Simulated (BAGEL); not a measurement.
**HF/6-31G(d) (density fitting with qzvpp-jkfit, spherical functions) run of BH2BrF− (SMILES F[BH2-]Br)**

What is the energy change on altering one bond length of BH2BrF− at HF/6-31G* (density fitting with qzvpp-jkfit, spherical functions)? 

The results are computed with BAGEL 1.2.2.

6 further runs of the same task are left out: 5 that didn't finish, 1 set aside as unsound or not needed.

## (1) The structure to begin with

BH2BrF− has 5 atoms, charge -1, and is taken as a singlet. SMILES: `F[BH2-]Br`. The shape is that of a GFN2-xTB optimisation.

Bond lengths: F1–B2 1.400 Å, B2–Br3 2.042 Å, B2–H4 1.212 Å, B2–H5 1.212 Å. Angles: F1–B2–Br3 108.4°, F1–B2–H4 110.3°, F1–B2–H5 110.4°, Br3–B2–H4 107.2°, Br3–B2–H5 107.1°, H4–B2–H5 113.2°.

## (2) A single-point energy at HF/6-31G(d) (density fitting with qzvpp-jkfit, spherical functions)

input.json reads:

```json
{ "bagel" : [

{
  "title" : "molecule",
  "basis" : "6-31gs.json",
  "df_basis" : "qzvpp-jkfit",
  "angstrom" : "true",
  "geometry" : [
    { "atom" : "F", "xyz" : [      -0.683800,      -0.270840,       1.225160 ] },
    { "atom" : "B", "xyz" : [      -0.162710,       0.075960,      -0.027450 ] },
    { "atom" : "Br", "xyz" : [       1.752980,      -0.621580,      -0.142400 ] },
    { "atom" : "H", "xyz" : [      -0.113890,       1.281320,      -0.144390 ] },
    { "atom" : "H", "xyz" : [      -0.792580,      -0.464860,      -0.910920 ] }
  ]
},

{
  "title" : "hf",
  "charge" : -1
},

{
  "title" : "print",
  "file" : "orbitals.molden",
  "orbitals" : "true"
}

]}
```

The basis set 6-31G* is read from a file made from the Basis Set Exchange's data (not shown).

Run with:

```
BAGEL_NUM_THREADS=1 BAGEL input.json > input.out
```

Output:

```text
* using 1 threads per process

  ===============================================================
  ===============================================================

  *** Geometry ***

  { "atom" : "F", "xyz" : [     -1.292195,     -0.511813,      2.315217 ] },
  { "atom" : "B", "xyz" : [     -0.307477,      0.143544,     -0.051873 ] },
  { "atom" : "Br", "xyz" : [      3.312652,     -1.174616,     -0.269097 ] },
  { "atom" : "H", "xyz" : [     -0.215221,      2.421344,     -0.272858 ] },
  { "atom" : "H", "xyz" : [     -1.497759,     -0.878458,     -1.721389 ] },

  Number of auxiliary basis functions:      454

  Since a DF basis is specified, we compute 2- and 3-index integrals:
    o Being stored without compression. Storage requirement is 0.015 GB

  Number of basis functions:       64
  Number of electrons      :       51

    * METHOD: MOLECULE                             0.35

  *** RHF ***

  === Nuclear Repulsion ===
   144.5103027605

      * DIIS with orbital gradients will be used.

  === RHF iteration (6-31gs.json) ===
      0      -2697.37823463          0.01776169           0.07
      1      -2697.46457197          0.01048198           0.06
      2      -2697.49626952          0.00123177           0.06
      3      -2697.49699871          0.00034329           0.06
      4      -2697.49703976          0.00007973           0.06
      5      -2697.49704333          0.00002150           0.06
      6      -2697.49704369          0.00000730           0.06
      7      -2697.49704373          0.00000144           0.06
      8      -2697.49704373          0.00000035           0.06
      9      -2697.49704373          0.00000013           0.06
     10      -2697.49704373          0.00000003           0.06
     11      -2697.49704373          0.00000001           0.06
    * SCF iteration converged.

    * Permanent dipole moment:
           (   -0.891164,     0.307431,     0.090659) a.u.

    * METHOD: HF                                   1.01

    * METHOD: PRINT                                0.01

  ===============================================================
```

Run time: 1.7 s. Hardware: 1 thread of Intel Xeon Platinum 8259CL at 2.50GHz (Skylake/Cascade Lake), shared host; peak memory 0.092 GiB.

## (3) The distorted shape, same level

input.json reads:

```json
{ "bagel": [

{
  "title": "molecule",
  "basis": "6-31gs.json",
  "df_basis": "qzvpp-jkfit",
  "angstrom": true,
  "geometry": [
    { "atom": "F", "xyz": [   -0.368862,   -0.000427,    1.666900 ] },
    { "atom": "B", "xyz": [    0.152228,    0.346373,    0.414290 ] },
    { "atom": "Br", "xyz": [    2.067918,   -0.351167,    0.299340 ] },
    { "atom": "H", "xyz": [    0.201048,    1.551733,    0.297350 ] },
    { "atom": "H", "xyz": [   -0.792580,   -0.464860,   -0.910920 ] }
  ]
},
{ "title": "hf", "charge": -1 },
{ "title": "print", "file": "orbitals.molden", "orbitals": true }

]}
```

The basis set 6-31G* is read from a file made from the Basis Set Exchange's data (not shown).

Run with:

```
BAGEL_NUM_THREADS=1 BAGEL input.json > input.out
```

Output:

```text
* using 1 threads per process

  ===============================================================
  ===============================================================

  *** Geometry ***

  { "atom" : "F", "xyz" : [     -0.697048,     -0.000807,      3.149984 ] },
  { "atom" : "B", "xyz" : [      0.287669,      0.654550,      0.782895 ] },
  { "atom" : "Br", "xyz" : [      3.907799,     -0.663609,      0.565671 ] },
  { "atom" : "H", "xyz" : [      0.379926,      2.932350,      0.561910 ] },
  { "atom" : "H", "xyz" : [     -1.497759,     -0.878458,     -1.721389 ] },

  Number of auxiliary basis functions:      454

  Since a DF basis is specified, we compute 2- and 3-index integrals:
    o Being stored without compression. Storage requirement is 0.015 GB

  Number of basis functions:       64
  Number of electrons      :       51

    * METHOD: MOLECULE                             0.28

  *** RHF ***

  === Nuclear Repulsion ===
   142.3117959245

      * DIIS with orbital gradients will be used.

  === RHF iteration (6-31gs.json) ===
      0      -2697.31836305          0.01788813           0.06
      1      -2697.40370238          0.01092511           0.06
      2      -2697.43792940          0.00137723           0.06
      3      -2697.43898536          0.00039048           0.06
      4      -2697.43904501          0.00010948           0.06
      5      -2697.43905324          0.00002920           0.06
      6      -2697.43905407          0.00000866           0.06
      7      -2697.43905413          0.00000182           0.06
      8      -2697.43905413          0.00000053           0.07
      9      -2697.43905413          0.00000023           0.06
     10      -2697.43905413          0.00000006           0.06
     11      -2697.43905413          0.00000002           0.06
     12      -2697.43905413          0.00000001           0.06
    * SCF iteration converged.

    * Permanent dipole moment:
           (   -1.500248,    -0.002113,    -0.504220) a.u.

    * METHOD: HF                                   1.07

    * METHOD: PRINT                                0.01

  ===============================================================
```

Wall time 1.6 s (1 thread of Intel Xeon Platinum 8259CL at 2.50GHz (Skylake/Cascade Lake), shared host); peak memory 0.094 GiB.

## (4) Results

Level: HF/6-31G* (density fitting with qzvpp-jkfit, spherical functions).

| quantity | value |
| --- | --- |
| first shape: total energy | -2697.49704 Eh |
| first shape: HOMO energy | -4.75 eV |
| first shape: LUMO energy | 11.52 eV |
| first shape: HOMO–LUMO gap (to an unbound level, set by the basis) | 16.28 eV |
| distorted shape: total energy | -2697.43905 Eh |
| distorted shape: HOMO energy | -4.04 eV |
| distorted shape: LUMO energy | 10.41 eV |
| distorted shape: HOMO–LUMO gap (to an unbound level, set by the basis) | 14.44 eV |
| energy change with the B2–H5 bond stretched from 1.212 to 1.819 Å | 1.578 eV |

With the B2–H5 bond stretched from 1.212 to 1.819 Å the energy rises by 1.58 eV (36 kcal/mol). The first shape isn't relaxed at this level, so the change isn't measured from a minimum.
